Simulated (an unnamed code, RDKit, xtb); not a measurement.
# Isomers of C2H9AlGeO, a sample narrowed down

A sample of isomers of C2H9AlGeO is drawn. Aim: find which of them has the lowest free energy at 298.15 K, then its properties. The sample is small against all isomers, and the most stable one of this formula need not be in it.

Plan: many cheap relaxations first (GFN2-xTB), then density-functional screening, relaxation at B3LYP-D3(BJ)/def2-SVP, vibrations (at GFN2-xTB) and a final energy. The numbers are computed, not measured.

## 1. Drawing up candidates

Isomers were taken from a list of plausible structures; this is a sample, not all of them. That gives 4 candidates.

| label | SMILES | spin |
| --- | --- | --- |
| c215 | [CH3][Al]([GeH3])[CH2]O | singlet |
| c283 | O[CH2][AlH][CH2][GeH3] | singlet |
| c576 | [CH3][AlH][C@@H](O)[GeH3] | singlet |
| c755 | [CH3][Al]([OH])[CH2][GeH3] | singlet |

Candidates are built by distance geometry, with a force field where one applies, in up to four conformers (letters a to d).

**Question.** With final energies at CCSD(T)/def2-SVP + MP2/def2-TZVPP - MP2/def2-SVP, which structure will this search put lowest in free energy, and by what margin?

| quantity | value |
| --- | --- |
| lowest structure found | [CH3][Al]([OH])[CH2][GeH3], singlet |
| next finalist | [GeH3][CH2][AlH]1[CH2][OH]1 ‡, singlet, 56.8 kcal/mol higher in G |
| share at equilibrium, among the finalists | 100.0 % |

The lowest structure found is `[CH3][Al]([OH])[CH2][GeH3]`. Among the finalists first place is clear (56.8 kcal/mol); structures outside the list aren't covered. r2SCAN-D4/def2-SVP, B3LYP-D3(BJ)/def2-SVP, HF/def2-SVP and MP2/def2-SVP already put its bonding pattern lowest among the structures in one piece. One minimum inside the window was never screened. Lowest found is not proven lowest: the search is finite, and each finalist counts with one conformer. Only 4 drawn patterns were tried, so whole families of isomers are missing, and the result ranks this sample alone.

‡ marks the bonded skeleton alone, with all bonds drawn single: no Lewis structure was assigned that passes a check against the bond lengths.

Hardware: 2 threads of Intel Xeon at 2.5 GHz (Skylake/Cascade Lake). One program was a development build of the unnamed code.
